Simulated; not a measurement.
# AcBr2 (CdI2 type): how the settings move a single-point run

Aim: see which settings change the result for AcBr2 (CdI2 type), by how much, and at what cost.

Program: an electronic-structure code. Level of theory: reference: DFT PBE, scalar-relativistic, plane waves, PAW. These are calculated values, not measurements.

### 1 The system as given

The structure is trigonal, space group P-3m1 (No. 164). The conventional cell has a = 4.176 Å, b = 4.176 Å, c = 8.887 Å, α = 90.00°, β = 90.00°, γ = 120.00°. Around Ac (site symmetry -3m) lie 6 Br at 3.16 Å. Br (site symmetry 3m) is surrounded by 3 Ac at 3.16 Å.

As a file:

```
CELL_PARAMETERS angstrom
4.17643 0.00000 0.00000
-2.08821 3.61689 0.00000
0.00000 0.00000 8.88696
ATOMIC_POSITIONS crystal
Ac 0.00000 0.00000 0.00000
Br 0.33333 0.66667 0.23068
Br 0.66667 0.33333 0.76932
```

### 2 Baseline

Input file input.yaml:

```yaml
crystal:
  lattice:
    - [4.1764287219, -1.0e-10, 0.0]
    - [-2.0882143608, 3.6168933703, 0.0]
    - [0.0, 0.0, 8.8869611624]
  atoms:
    - { symbol: Ac, position: [0.0, 0.0, 0.0] }
    - { symbol: Br, position: [0.3333333333, 0.6666666667, 0.2306770966] }
    - { symbol: Br, position: [0.6666666667, 0.3333333333, 0.7693229034] }
basis:
  ecutwfc: 600
  ecutrho_ratio: 5
kpoints:
  mp_grid: { grid: [10, 10, 4] }
  band_path:
    path:
      - [[0.0, 0.0, 0.0], [0.5, 0.0, 0.0], [0.33333333, 0.33333333, 0.0], [0.0, 0.0, 0.0], [0.0, 0.0, 0.5], [0.5, 0.0, 0.5], [0.33333333, 0.33333333, 0.5], [0.0, 0.0, 0.5]]
      - [[0.5, 0.0, 0.5], [0.5, 0.0, 0.0]]
      - [[0.33333333, 0.33333333, 0.5], [0.33333333, 0.33333333, 0.0]]
    npoints: 14
hamiltonian:
  xc: pbe
scf:
  occupations: { method: gaussian, width: 0.05 }
  n_extra_bands: 13
output:
  forces: true
  stress: true
  eigenvalues: true
  populations: true
  hubbard: { sites: [{ species: Ac, l: f }] }
  dos: { projected: true, de: 0.02, nscf_kmesh: { grid: [15, 15, 6] } }
  bader: true
  write_density: true
  write_potential: true
  elf: true
  volumetric_format: npy
```

The run is started by

```sh
$ dft run input.yaml --threads 2 --pin off --max-ram 3072MiB --backend cpu --events-out ev --progress --plain --runs-dir out
```

From the output:

```text
[...]
Basis set: ecut = 600 eV, 4529 PW (Γ), exchange–correlation on 80×80×160 points (8 copies of the dense FFT grid, shifted against one another)
[...]
k-points: 50 of 400
[...]
SCF iter   1: F=—  HF=-21613.044565 eV  |F-HF|=—  |Δ(HF+E_count)|=         —  Δρ=7.76e-2  dr2=4.27e1  ethr=3.10e-3  ⟨swp⟩=12.5  Hψ=12030  notcnv=0  defer=36
preconditioner: auto → LDOS  [metal: Δε(μ)=0.021 eV  Ē_g=7.426 eV  σ=0.050 eV  W_gap=0.23  n_scr=24 (ndim 8)  ℏωp=13.2 eV  f_vac=0.223  D(μ)=5.11/eV (n_scr^D=36)  β→1.0]
SCF iter   2: F=—  HF=-21606.625711 eV  |F-HF|=—  |Δ(HF+E_count)|=    6.42e0  Δρ=4.86e-2  dr2=4.06e0  ethr=3.10e-3  ⟨swp⟩=3.6  Hψ=3598  notcnv=0  defer=291
[...]
SCF iter  10: F=—  HF=-21606.001984 eV  |F-HF|=—  |Δ(HF+E_count)|=   3.39e-6  Δρ=7.90e-6  dr2=1.10e-7  ethr=5.57e-9  ⟨swp⟩=2.1  Hψ=2108  notcnv=0  defer=404
SCF iter  11: F=-21606.001984 eV  HF=-21606.001984 eV  |F-HF|=8.29e-9  |Δ(HF+E_count)|=   9.98e-8  Δρ=2.01e-6  dr2=1.37e-8  ethr=2.86e-10  ⟨swp⟩=19.9  Hψ=16039  notcnv=0
[...]
SCF converged after 11 iterations
Free energy (F): -21606.001984 eV
[...]
E sigma→0 (E₀):  -21605.999140 eV
[...]
Fermi energy:    6.006219 eV
[...]
  P = ⅓ Tr σ = 0.0008 GPa (0.008 kbar)
[...]
```

Wall time 48 s (2 threads of an Arm CPU, shared host); peak memory 1 GiB.

### 3 Variant: pseudopotentials.kind nc, pseudopotentials.accuracy standard, occupations.method tetrahedron, width left to its default

Input file input.yaml:

```yaml
crystal:
  lattice:
    - [4.176428721894, -1.366025262001e-10, 0.0]
    - [-2.088214360829, 3.616893370323, 0.0]
    - [0.0, 0.0, 8.8869611624]
  atoms:
    - { symbol: Ac, position: [0.0, 0.0, 0.0] }
    - { symbol: Br, position: [0.3333333333333, 0.6666666666667, 0.2306770966] }
    - { symbol: Br, position: [0.6666666666667, 0.3333333333333, 0.7693229034] }
basis:
  ecutwfc: 600
  ecutrho_ratio: 5
kpoints:
  mp_grid: { grid: [10, 10, 4] }
hamiltonian:
  xc: pbe
  pseudopotentials: { kind: nc, accuracy: standard }
scf:
  occupations: { method: tetrahedron }
output:
  forces: true
  stress: true
```

The run is started by

```sh
$ dft run input.yaml --threads 2 --pin off --max-ram 3072MiB --backend cpu --events-out ev --progress --plain --runs-dir out
```

Log, shortened:

```text
Warning: output.forces, output.stress, relax.cell or npt_langevin: where a Kohn–Sham band that disperses or a degenerate level is filled in part under the method tetrahedron, the forces or the stress that this run publishes need not agree with its energy (scf.occupations.method in the [...]
Warning: basis.ecutwfc = 600 eV is below the records' recommended 850 eV, and the density's cutoff is lower with it unless basis.ecutrho_ratio is high enough to keep the records' density cutoff: compare with a run at a higher cutoff
Warning: basis.ecutrho_ratio = 5 (ecutrho = 3000 eV) is below the records' recommended 3400 eV
Warning: RAYON_NUM_THREADS=2 ignored (pool sized by the plan → 2); use --threads N
[...]
Pseudopotentials: kind: nc
Pseudopotential: Ac, nc, valence charge 21, recommended cutoff 850 eV (normal), Ac.nc.paw
Pseudopotential: Br, nc, valence charge 7, recommended cutoff 625.861884 eV (normal), Br.nc.paw (PseudoDojo's, or run here from an input of PseudoDojo's; its table is named by hamiltonian.pseudopotentials.accuracy)
Functional definition: PBE
[...]
Crystal: 3 atoms, lattice volume = 134.244 Å³
Basis set: ecut = 600 eV, 4529 PW (Γ), exchange–correlation on 80×80×160 points (8 copies of the dense FFT grid, shifted against one another)
Bands: 22, of which v1, the nominal top of the filled ones, is band 18 counted from 1 (17 counted from 0)
Symmetry: 12 space group operations
Space group: P-3m1 (ITA 164), of the structure as read, at distance tolerance 5.1e-5 Å
k-points: 50 of 400
[...]
SCF iter   1: F=—  HF=-5095.723174 eV  |F-HF|=—  |Δ(HF+E_count)|=         —  Δρ=7.98e-2  dr2=4.59e1  ethr=3.10e-3  ⟨swp⟩=24.5  Hψ=12765  notcnv=0
[...]
SCF iter   9: F=-5088.136640 eV  HF=-5088.136640 eV  |F-HF|=2.44e-8  |Δ(HF+E_count)|=   2.00e-6  Δρ=5.05e-6  dr2=3.37e-8  ethr=2.86e-10  ⟨swp⟩=8.1  Hψ=7891  notcnv=0
[...]
SCF converged after 9 iterations
Stability not checked: this state was not tested for a lower state beside it, because cold or Methfessel-Paxton smearing, or corrected tetrahedra, fill the levels in a way that the test cannot read (fill_not_monotonic; see scf.lower_state_search)
Free energy (F): -5088.136640 eV
[...]
E sigma→0 (E₀):  -5088.136640 eV
Fermi energy:    6.145474 eV
[...]
--- Forces (eV/Å), atoms counted from 1 ---
  atom   1  Ac     0.00000000     0.00000000     0.00000000
  atom   2  Br     0.00000000    -0.00000000    -0.06218900
  atom   3  Br    -0.00000000     0.00000000     0.06218900
[...]
--- Stress (GPa, compression-positive) ---
        0.038456      -0.000000      -0.000000
       -0.000000       0.038456      -0.000000
       -0.000000      -0.000000      -0.394750
  P = ⅓ Tr σ = -0.1059 GPa (-1.059 kbar)
--- Band table (eV; the first three rows and the last of 50) ---
  k-point 0: bands = ["-69.4468", "-69.4468", "-69.4366", "-69.4223", "-69.4223", "-30.1747", "-11.2595", "-10.3575", "-9.6285", "-9.6285", "-8.8133", "0.4549", "1.7913", "1.8375", "1.8375", "2.3012", "2.3012", "5.9116", "7.4187", "7.5096", "7.5096", "8.3478"]
[...]
```

Run time: 8.4 s. Hardware: 2 threads of an Arm CPU, shared host; peak memory 0.49 GiB.

After a change of potentials the difference of the totals has no physical meaning; the largest force goes from 0.00 to 0.06 eV/Å. The smearing changed too. The cutoff is under what these potentials recommend, as the log warns, so basis error is mixed in.

### 4 Again, with xc_grid 1

Input file input.yaml:

```yaml
crystal:
  lattice:
    - [4.176428721894, -1.366025262001e-10, 0.0]
    - [-2.088214360829, 3.616893370323, 0.0]
    - [0.0, 0.0, 8.8869611624]
  atoms:
    - { symbol: Ac, position: [0.0, 0.0, 0.0] }
    - { symbol: Br, position: [0.3333333333333, 0.6666666666667, 0.2306770966] }
    - { symbol: Br, position: [0.6666666666667, 0.3333333333333, 0.7693229034] }
basis:
  ecutwfc: 600
  ecutrho_ratio: 5
  xc_grid: 1
kpoints:
  mp_grid: { grid: [10, 10, 4] }
hamiltonian:
  xc: pbe
scf:
  occupations: { method: gaussian, width: 0.05 }
output:
  forces: true
  stress: true
```

The run is started by

```sh
$ dft run input.yaml --threads 2 --pin off --max-ram 3072MiB --backend cpu --events-out ev --progress --plain --runs-dir out
```

Log, shortened:

```text
Warning: RAYON_NUM_THREADS=2 ignored (pool sized by the plan → 2); use --threads N
[...]
Pseudopotentials: kind: paw
Pseudopotential: Ac, paw, valence charge 21, recommended cutoff 590 eV (normal), Ac.paw
Pseudopotential: Br, paw, valence charge 7, recommended cutoff 420 eV (normal), Br.paw
[... 1 set-up line as earlier in the session ...]
[...]
Crystal: 3 atoms, lattice volume = 134.244 Å³
Basis set: ecut = 600 eV, 4529 PW (Γ)
Bands: 22, of which v1, the nominal top of the filled ones, is band 18 counted from 1 (17 counted from 0)
[... 2 set-up lines as earlier in the session ...]
k-points: 50 of 400
[...]
SCF iter   1: F=—  HF=-21613.044798 eV  |F-HF|=—  |Δ(HF+E_count)|=         —  Δρ=7.76e-2  dr2=4.26e1  ethr=3.10e-3  ⟨swp⟩=15.0  Hψ=9146  notcnv=0
[...]
SCF iter  11: F=-21606.001986 eV  HF=-21606.001986 eV  |F-HF|=8.63e-9  |Δ(HF+E_count)|=   1.06e-7  Δρ=1.99e-6  dr2=1.43e-8  ethr=2.86e-10  ⟨swp⟩=11.7  Hψ=7845  notcnv=0
[...]
SCF converged after 11 iterations
Free energy (F): -21606.001986 eV
[...]
E sigma→0 (E₀):  -21605.999142 eV
Entropy (-TS):   -0.005687 eV (-1.896 meV/atom)
Fermi energy:    6.006208 eV
[...]
--- Forces (eV/Å), atoms counted from 1 ---
  atom   1  Ac     0.00000000    -0.00000000     0.00000000
  atom   2  Br     0.00000000    -0.00000000    -0.00192798
  atom   3  Br     0.00000000     0.00000000     0.00192798
[...]
--- Stress (GPa, compression-positive) ---
        0.048989      -0.000000       0.000000
       -0.000000       0.048989      -0.000000
       -0.000000      -0.000000      -0.095437
  P = ⅓ Tr σ = 0.0008 GPa (0.008 kbar)
```

Wall time 10 s (2 threads of an Arm CPU, shared host); peak memory 0.72 GiB.

Changing the numerical grids hardly moves the energy: 0.0 meV/atom.

### 5 Comparison

```csv
run,ending,energy change,pressure (GPa),gap (eV),force (eV/Å),cycles,time
reference,converged,0,0.0,0.00,0.00,11,48 s (other work)
"1: pseudopotentials.kind nc, pseudopotentials.accuracy standard, occupations.method tetrahedron, width left to its default",converged,not comparable,-0.1,0.00,0.06,9,8.4 s
2: xc_grid 1,converged,0.0 meV/atom,0.0,0.00,0.00,11,10 s
```

Times don't compare one to one where runs were asked for different outputs or read a saved state (see the inputs); cycles count all SCF loops of a run, searches for a lower state included, where those made up much of it.

Residual by cycle in the longest SCF loop of each run; runs are numbered as in the table. The quantity is the density residual dr2, in eV.

```csv
cycle,reference,run 1,run 2
1,42.7,45.9,42.6
2,4.06,7.88,4.07
3,1.69,0.493,1.68
4,1.18,0.0174,1.18
5,0.286,0.00293,0.292
6,0.0167,4.8e-4,0.0148
7,8.9e-4,8.2e-5,9.0e-4
8,2.0e-4,1.7e-6,1.8e-4
9,1.9e-6,3.4e-8,2.2e-6
10,1.1e-7,-,1.4e-7
11,1.4e-8,-,1.4e-8
```

Among the runs that keep the physical model, none moves the energy noticeably.
